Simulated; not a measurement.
# CH4BBr: reaction (1,2-elimination), part 2 of 4

Wanted: the energy profile along the reaction (1,2-elimination), from relaxed end points and a band of images. Meant to form: H4–Br2; to break: B1–Br2, H4–C3. The start is a guess near the saddle point, from which both ends are pulled out.

RKS B3LYP-D4/def2-mTZVP.

## 3. Relaxing end A

It starts where the restrained run ended.

Contents of input.yaml:

```yaml
crystal:
  periodic: [false, false, false]
  atoms:
    - { symbol: B, position_ang: [0.40264, -0.365592, 0.624692] }
    - { symbol: Br, position_ang: [2.336975, 0.008561, 0.274747] }
    - { symbol: C, position_ang: [-0.553668, 0.24942, -0.412578] }
    - { symbol: H, position_ang: [0.004108, 0.960777, -1.003999] }
    - { symbol: H, position_ang: [0.172453, -1.024439, 1.575723] }
    - { symbol: H, position_ang: [-1.442495, 0.710075, 0.028298] }
    - { symbol: H, position_ang: [-0.920012, -0.538802, -1.086982] }
basis:
  gaussian: { orbitals: def2-mTZVP }
hamiltonian:
  xc: b3lyp
  dispersion: d4
relax:
  f_tol: 0.03
  max_steps: 50
output:
  orbitals: {}
```

Run with:

```
$ dft run input.yaml --threads 2 --pin off --max-ram 3072MiB --backend cpu --events-out ev --progress --plain --runs-dir out
```

The log of the run:

```text
Warning: RAYON_NUM_THREADS=2 ignored (pool sized by the plan → 2); use --threads N
The last accepted step is kept in <dir> (removed where the run ends without a failure and the disk answers)
Engine: dft, aarch64-unknown-linux-gnu
Functional definition: B3LYP
  parameter a0 = 0.2
  parameter ax = 0.72
  parameter ac = 0.81
  exchange = (1 - a0 - ax)*slater_x + ax*b88_x + a0*exact_x
  correlation = (1 - ac)*vwn_rpa_c + ac*lyp_c
876 factors; integrals over basis functions are off by at most 5.1e-4 eV
mean field evaluation 1: about -71820.5717 eV, gradient 5.4e1 eV
mean field evaluation 2: about -71816.8158 eV, gradient 6.1e1 eV
mean field evaluation 4: about -71827.0273 eV, gradient 4.2e0 eV
mean field evaluation 8: about -71827.0939 eV, gradient 7.5e-2 eV
mean field -71827.09393663 eV, -2639.5970160181 hartree, gradient 3.1e-5 eV, S^2 0.000000; 0 other end points of the search recorded, 0 dependent functions left out
the calculation of the forces begins
reference -71827.09417545 eV, -2639.5970247949 hartree; 25, 25 occupied and 61, 61 virtual orbitals, 876 factors
relax step   1: F+E_penalty+E_count = -71827.26854512 eV  Δ(F+E_penalty+E_count) = +0.000e0 eV  max|allowed force component| = 1.075e0 eV/Å  Δτ_max = 0.0000 Å  (24 SCF iters, accepted)
these checks for a lower state are left out or cut short: starts, cluster_reference, orbital_swaps, neighbouring_geometries, increment
876 factors; integrals over basis functions are off by at most 5.0e-4 eV
mean field evaluation 16: about -71827.0635 eV, gradient 4.7e0 eV
mean field -71827.17846829 eV, -2639.6001224995 hartree, gradient 1.6e-5 eV, S^2 0.000000; 0 other end points of the search recorded, 0 dependent functions left out
the calculation of the forces begins
reference -71827.17870822 eV, -2639.6001313165 hartree; 25, 25 occupied and 61, 61 virtual orbitals, 876 factors
relax step   2: F+E_penalty+E_count = -71827.35064855 eV  Δ(F+E_penalty+E_count) = -8.210e-2 eV  max|allowed force component| = 6.012e-1 eV/Å  Δτ_max = 0.1438 Å  (27 SCF iters, accepted)
these checks for a lower state are left out or cut short: starts, cluster_reference, orbital_swaps, neighbouring_geometries, increment
876 factors; integrals over basis functions are off by at most 5.0e-4 eV
mean field -71827.19775251 eV, -2639.6008311813 hartree, gradient 1.6e-5 eV, S^2 0.000000; 0 other end points of the search recorded, 0 dependent functions left out
the calculation of the forces begins
reference -71827.19799235 eV, -2639.6008399954 hartree; 25, 25 occupied and 61, 61 virtual orbitals, 876 factors
relax step   3: F+E_penalty+E_count = -71827.37064916 eV  Δ(F+E_penalty+E_count) = -2.000e-2 eV  max|allowed force component| = 1.484e-1 eV/Å  Δτ_max = 0.0347 Å  (29 SCF iters, accepted)
these checks for a lower state are left out or cut short: starts, cluster_reference, orbital_swaps, neighbouring_geometries, increment
876 factors; integrals over basis functions are off by at most 5.0e-4 eV
mean field evaluation 32: about -71827.1998 eV, gradient 1.1e-1 eV
mean field -71827.19981677 eV, -2639.6009070416 hartree, gradient 1.7e-5 eV, S^2 0.000000; 0 other end points of the search recorded, 0 dependent functions left out
the calculation of the forces begins
reference -71827.20005662 eV, -2639.6009158560 hartree; 25, 25 occupied and 61, 61 virtual orbitals, 876 factors
relax step   4: F+E_penalty+E_count = -71827.37288956 eV  Δ(F+E_penalty+E_count) = -2.240e-3 eV  max|allowed force component| = 9.077e-2 eV/Å  Δτ_max = 0.0255 Å  (29 SCF iters, accepted)
these checks for a lower state are left out or cut short: starts, cluster_reference, orbital_swaps, neighbouring_geometries, increment
876 factors; integrals over basis functions are off by at most 5.0e-4 eV
mean field -71827.20020977 eV, -2639.6009214840 hartree, gradient 1.6e-5 eV, S^2 0.000000; 0 other end points of the search recorded, 0 dependent functions left out
the calculation of the forces begins
reference -71827.20044961 eV, -2639.6009302981 hartree; 25, 25 occupied and 61, 61 virtual orbitals, 876 factors
relax step   5: F+E_penalty+E_count = -71827.37325693 eV  Δ(F+E_penalty+E_count) = -3.674e-4 eV  max|allowed force component| = 2.689e-2 eV/Å  Δτ_max = 0.0081 Å  (22 SCF iters, accepted)
876 factors; integrals over basis functions are off by at most 5.0e-4 eV
mean field -71827.20020977 eV, -2639.6009214839 hartree, gradient 1.6e-5 eV, S^2 0.000000; 1 other end points of the search recorded, 0 dependent functions left out
the calculation of the forces begins
reference -71827.20044961 eV, -2639.6009302981 hartree; 25, 25 occupied and 61, 61 virtual orbitals, 876 factors
Total energy: -71827.37349678 eV, -2639.6072896641 hartree
Atom 0 at     0.473232    -0.329944     0.588209 Å, force    -0.026892     0.015676     0.016897 eV/Å
Atom 1 at     2.373946    -0.084279     0.381313 Å, force     0.005589    -0.002396     0.003287 eV/Å
Atom 2 at    -0.536327     0.266003    -0.424796 Å, force     0.012035     0.010791    -0.021456 eV/Å
Atom 3 at    -0.130381     1.027824    -1.090326 Å, force    -0.001400    -0.010553     0.005441 eV/Å
Atom 4 at     0.149999    -0.985462     1.521588 Å, force     0.015491    -0.007658    -0.011035 eV/Å
Atom 5 at    -1.423781     0.661178     0.079132 Å, force     0.003961    -0.001761     0.005483 eV/Å
Atom 6 at    -0.906687    -0.555320    -1.055218 Å, force    -0.008785    -0.004099     0.001383 eV/Å
Dipole moment:    -0.298257     0.013045    -0.075712 e Å
```

Wall time 11 s (2 threads of Arm Neoverse V1, shared host); peak memory 0.17 GiB.

The steps of the relaxation:

```tsv
step	energy from step 1 (eV)	largest force component (eV/Å)
1	0.0000	1.0746
2	-0.0821	0.6012
3	-0.1021	0.1484
4	-0.1043	0.0908
5	-0.1047	0.0269
```

Step 1 is the start.

After: Bond lengths: B1–Br2 1.928 Å, B1–C3 1.549 Å, C3–H4 1.090 Å, B1–H5 1.185 Å, C3–H6 1.094 Å, C3–H7 1.100 Å. Angles: Br2–B1–C3 121.6°, Br2–B1–H5 115.1°, C3–B1–H5 123.4°, B1–C3–H4 115.2°, B1–C3–H6 111.5°, B1–C3–H7 107.9°, H4–C3–H6 109.3°, H4–C3–H7 107.3°, H6–C3–H7 105.1°.

## 4. A restrained relaxation towards end B

Springs on the bonds that form and break draw the guess towards this end; the thresholds are loose.

Contents of input.yaml:

```yaml
crystal:
  periodic: [false, false, false]
  atoms:
    - { symbol: B, position_ang: [0.1349, -0.3459, 0.7009] }
    - { symbol: Br, position_ang: [2.2948, -0.1534, -0.2754] }
    - { symbol: C, position_ang: [-0.7459, 0.0003, -0.4092] }
    - { symbol: H, position_ang: [0.4658, 0.6544, -0.1829] }
    - { symbol: H, position_ang: [0.1626, -0.3632, 1.8544] }
    - { symbol: H, position_ang: [-1.7184, 0.437, -0.2352] }
    - { symbol: H, position_ang: [-0.5938, -0.2292, -1.4527] }
basis:
  gaussian: { orbitals: def2-mTZVP }
hamiltonian:
  xc: b3lyp
  dispersion: d4
relax:
  f_tol: 0.15
  max_steps: 25
  restrain:
    - { distance: [3, 1], at: 1.51, k: 30.0 }
    - { distance: [0, 1], at: 3.34, k: 30.0 }
    - { distance: [3, 2], at: 2.37, k: 30.0 }
output:
  orbitals: {}
```

Run with:

```
$ dft run input.yaml --threads 2 --pin off --max-ram 3072MiB --backend cpu --events-out ev --progress --plain --runs-dir out
```

The log of the run:

```text
Warning: RAYON_NUM_THREADS=2 ignored (pool sized by the plan → 2); use --threads N
[... 8 set-up lines as earlier in the session ...]
872 factors; integrals over basis functions are off by at most 6.9e-4 eV
mean field evaluation 1: about -71817.9251 eV, gradient 5.3e1 eV
mean field evaluation 2: about -71810.7252 eV, gradient 6.8e1 eV
mean field evaluation 4: about -71824.5645 eV, gradient 5.2e0 eV
mean field evaluation 8: about -71824.6465 eV, gradient 7.2e-2 eV
mean field evaluation 16: about -71824.6465 eV, gradient 3.7e-5 eV
mean field -71824.64647681 eV, -2639.5070735288 hartree, gradient 3.7e-5 eV, S^2 0.000000; 0 other end points of the search recorded, 0 dependent functions left out
the calculation of the forces begins
reference -71824.64671096 eV, -2639.5070821338 hartree; 25, 25 occupied and 61, 61 virtual orbitals, 872 factors
relax step   1: F+E_penalty+E_count = -71824.82686855 eV  Δ(F+E_penalty+E_count) = +0.000e0 eV  max|allowed force component| = 1.885e0 eV/Å  E_restraint = 31.74970642 eV  max|allowed force component, restraints' pulls added| = 3.698e1 eV/Å  Δτ_max = 0.0000 Å  (25 SCF iters, accepted)
  distance H 3 - Br 1 = 2.0016 Å
  distance B 0 - Br 1 = 2.3781 Å
  distance H 3 - C 2 = 1.3954 Å
these checks for a lower state are left out or cut short: starts, cluster_reference, orbital_swaps, neighbouring_geometries, increment
872 factors; integrals over basis functions are off by at most 6.5e-4 eV
mean field -71823.94088872 eV, -2639.4811436448 hartree, gradient 9.7e-6 eV, S^2 0.000000; 0 other end points of the search recorded, 0 dependent functions left out
the calculation of the forces begins
reference -71823.94112712 eV, -2639.4811524060 hartree; 25, 25 occupied and 61, 61 virtual orbitals, 872 factors
relax step   2: F+E_penalty+E_count = -71824.12268004 eV  Δ(F+E_penalty+E_count) = +7.042e-1 eV  max|allowed force component| = 2.679e0 eV/Å  E_restraint = 16.58628377 eV  max|allowed force component, restraints' pulls added| = 2.755e1 eV/Å  Δτ_max = 0.1949 Å  (34 SCF iters, accepted)
  distance H 3 - Br 1 = 1.8888 Å
  distance B 0 - Br 1 = 2.6266 Å
  distance H 3 - C 2 = 1.6967 Å
these checks for a lower state are left out or cut short: starts, cluster_reference, orbital_swaps, neighbouring_geometries, increment
872 factors; integrals over basis functions are off by at most 5.9e-4 eV
mean field evaluation 32: about -71823.6577 eV, gradient 1.1e-5 eV
mean field -71823.65770440 eV, -2639.4707368129 hartree, gradient 1.1e-5 eV, S^2 0.000000; 0 other end points of the search recorded, 0 dependent functions left out
the calculation of the forces begins
reference -71823.65794590 eV, -2639.4707456879 hartree; 25, 25 occupied and 61, 61 virtual orbitals, 872 factors
relax step   3: F+E_penalty+E_count = -71823.84904829 eV  Δ(F+E_penalty+E_count) = +2.736e-1 eV  max|allowed force component| = 3.506e0 eV/Å  E_restraint = 6.72591436 eV  max|allowed force component, restraints' pulls added| = 1.791e1 eV/Å  Δτ_max = 0.1949 Å  (35 SCF iters, accepted)
  distance H 3 - Br 1 = 1.7553 Å
  distance B 0 - Br 1 = 2.8544 Å
  distance H 3 - C 2 = 1.9796 Å
these checks for a lower state are left out or cut short: starts, cluster_reference, orbital_swaps, neighbouring_geometries, increment
872 factors; integrals over basis functions are off by at most 6.2e-4 eV
mean field -71823.81513688 eV, -2639.4765223498 hartree, gradient 1.2e-5 eV, S^2 0.000000; 0 other end points of the search recorded, 0 dependent functions left out
the calculation of the forces begins
reference -71823.81538119 eV, -2639.4765313280 hartree; 25, 25 occupied and 61, 61 virtual orbitals, 872 factors
relax step   4: F+E_penalty+E_count = -71823.99931895 eV  Δ(F+E_penalty+E_count) = -1.503e-1 eV  max|allowed force component| = 2.811e0 eV/Å  E_restraint = 1.39848670 eV  max|allowed force component, restraints' pulls added| = 8.099e0 eV/Å  Δτ_max = 0.1948 Å  (31 SCF iters, accepted)
  distance H 3 - Br 1 = 1.6084 Å
  distance B 0 - Br 1 = 3.0936 Å
  distance H 3 - C 2 = 2.2190 Å
these checks for a lower state are left out or cut short: starts, cluster_reference, orbital_swaps, neighbouring_geometries, increment
872 factors; integrals over basis functions are off by at most 5.9e-4 eV
mean field -71824.09129964 eV, -2639.4866711440 hartree, gradient 9.0e-6 eV, S^2 0.000000; 0 other end points of the search recorded, 0 dependent functions left out
the calculation of the forces begins
reference -71824.09154698 eV, -2639.4866802338 hartree; 25, 25 occupied and 61, 61 virtual orbitals, 872 factors
relax step   5: F+E_penalty+E_count = -71824.26717327 eV  Δ(F+E_penalty+E_count) = -2.679e-1 eV  max|allowed force component| = 9.237e-1 eV/Å  E_restraint = 0.01554772 eV  max|allowed force component, restraints' pulls added| = 9.758e-1 eV/Å  Δτ_max = 0.1943 Å  (30 SCF iters, accepted)
  distance H 3 - Br 1 = 1.4811 Å
  distance B 0 - Br 1 = 3.3259 Å
  distance H 3 - C 2 = 2.3718 Å
these checks for a lower state are left out or cut short: starts, cluster_reference, orbital_swaps, neighbouring_geometries, increment
872 factors; integrals over basis functions are off by at most 5.8e-4 eV
mean field -71824.15749247 eV, -2639.4891036857 hartree, gradient 2.2e-5 eV, S^2 0.000000; 0 other end points of the search recorded, 0 dependent functions left out
the calculation of the forces begins
reference -71824.15774077 eV, -2639.4891128107 hartree; 25, 25 occupied and 61, 61 virtual orbitals, 872 factors
relax step   6: F+E_penalty+E_count = -71824.33015328 eV  Δ(F+E_penalty+E_count) = -6.298e-2 eV  max|allowed force component| = 5.323e-1 eV/Å  E_restraint = 0.00799268 eV  max|allowed force component, restraints' pulls added| = 5.016e-1 eV/Å  Δτ_max = 0.2000 Å  (29 SCF iters, accepted)
  distance H 3 - Br 1 = 1.4884 Å
  distance B 0 - Br 1 = 3.3320 Å
  distance H 3 - C 2 = 2.3713 Å
these checks for a lower state are left out or cut short: starts, cluster_reference, orbital_swaps, neighbouring_geometries, increment
872 factors; integrals over basis functions are off by at most 5.7e-4 eV
mean field -71824.17682985 eV, -2639.4898143214 hartree, gradient 7.3e-6 eV, S^2 0.000000; 0 other end points of the search recorded, 0 dependent functions left out
the calculation of the forces begins
reference -71824.17707962 eV, -2639.4898235004 hartree; 25, 25 occupied and 61, 61 virtual orbitals, 872 factors
relax step   7: F+E_penalty+E_count = -71824.34955339 eV  Δ(F+E_penalty+E_count) = -1.940e-2 eV  max|allowed force component| = 5.826e-1 eV/Å  E_restraint = 0.00702260 eV  max|allowed force component, restraints' pulls added| = 5.826e-1 eV/Å  Δτ_max = 0.1962 Å  (31 SCF iters, accepted)
  distance H 3 - Br 1 = 1.4885 Å
  distance B 0 - Br 1 = 3.3394 Å
  distance H 3 - C 2 = 2.3719 Å
these checks for a lower state are left out or cut short: starts, cluster_reference, orbital_swaps, neighbouring_geometries, increment
872 factors; integrals over basis functions are off by at most 5.6e-4 eV
mean field evaluation 64: about -71824.1915 eV, gradient 1.2e-4 eV
mean field -71824.19146123 eV, -2639.4903520145 hartree, gradient 1.1e-5 eV, S^2 0.000000; 0 other end points of the search recorded, 0 dependent functions left out
the calculation of the forces begins
reference -71824.19171095 eV, -2639.4903611918 hartree; 25, 25 occupied and 61, 61 virtual orbitals, 872 factors
relax step   8: F+E_penalty+E_count = -71824.36366993 eV  Δ(F+E_penalty+E_count) = -1.412e-2 eV  max|allowed force component| = 5.072e-1 eV/Å  E_restraint = 0.00540345 eV  max|allowed force component, restraints' pulls added| = 4.750e-1 eV/Å  Δτ_max = 0.0415 Å  (31 SCF iters, accepted)
  distance H 3 - Br 1 = 1.4911 Å
  distance B 0 - Br 1 = 3.3408 Å
  distance H 3 - C 2 = 2.3693 Å
these checks for a lower state are left out or cut short: starts, cluster_reference, orbital_swaps, neighbouring_geometries, increment
872 factors; integrals over basis functions are off by at most 5.7e-4 eV
mean field -71824.23297451 eV, -2639.4918775995 hartree, gradient 2.6e-5 eV, S^2 0.000000; 0 other end points of the search recorded, 0 dependent functions left out
the calculation of the forces begins
reference -71824.23322333 eV, -2639.4918867435 hartree; 25, 25 occupied and 61, 61 virtual orbitals, 872 factors
relax step   9: F+E_penalty+E_count = -71824.40448294 eV  Δ(F+E_penalty+E_count) = -4.081e-2 eV  max|allowed force component| = 5.078e-1 eV/Å  E_restraint = 0.00580368 eV  max|allowed force component, restraints' pulls added| = 1.204e-1 eV/Å  Δτ_max = 0.1425 Å  (30 SCF iters, accepted)
  distance H 3 - Br 1 = 1.4905 Å
  distance B 0 - Br 1 = 3.3422 Å
  distance H 3 - C 2 = 2.3687 Å
872 factors; integrals over basis functions are off by at most 5.7e-4 eV
mean field -71824.23297451 eV, -2639.4918775995 hartree, gradient 2.6e-5 eV, S^2 0.000000; 1 other end points of the search recorded, 0 dependent functions left out
the calculation of the forces begins
reference -71824.23322333 eV, -2639.4918867435 hartree; 25, 25 occupied and 61, 61 virtual orbitals, 872 factors
Total energy: -71824.40473177 eV, -2639.4981895623 hartree
Atom 0 at    -0.386373    -0.353306     0.853874 Å, force    -0.154882     0.009728    -0.095666 eV/Å
Atom 1 at     2.664187     0.178311    -0.403786 Å, force    -0.434239     0.209791    -0.021946 eV/Å
Atom 2 at    -1.010026    -0.046891    -0.339537 Å, force     0.010655    -0.047506    -0.033941 eV/Å
Atom 3 at     1.253045     0.652603    -0.331009 Å, force     0.507835    -0.199767    -0.022236 eV/Å
Atom 4 at     0.108319    -0.568159     1.885135 Å, force     0.036212    -0.015779     0.079507 eV/Å
Atom 5 at    -1.905984     0.572022    -0.350436 Å, force     0.053567    -0.005887    -0.017488 eV/Å
Atom 6 at    -0.723168    -0.434581    -1.314341 Å, force    -0.019148     0.049421     0.111771 eV/Å
Dipole moment:    -0.326788     0.012602     0.148988 e Å
```

Wall time 19 s (2 threads of Arm Neoverse V1, shared host); peak memory 0.17 GiB.

The steps of the relaxation:

```tsv
step	energy from step 1 (eV)	largest force component (eV/Å)
1	0.0000	1.8853
2	0.7042	2.6786
3	0.9778	3.5059
4	0.8276	2.8106
5	0.5597	0.9237
6	0.4967	0.5323
7	0.4773	0.5826
8	0.4632	0.5072
9	0.4224	0.5078
```

Step 1 is the start. Energies and forces in the table leave out the springs, which the log lists apart; the run stops on the force with the springs' pull added.

After: Bond lengths: B1–C3 1.381 Å, Br2–H4 1.490 Å, B1–H5 1.164 Å, C3–H6 1.089 Å, C3–H7 1.088 Å. Angles: B1–C3–H6 120.4°, B1–C3–H7 125.2°, H6–C3–H7 114.2°, C3–B1–H5 177.1°.

Pairs that crossed the distance rule for bonds on the way: came closer Br2–H4; moved apart B1–Br2, B1–H4.

(Continued in part 3 of 4.)
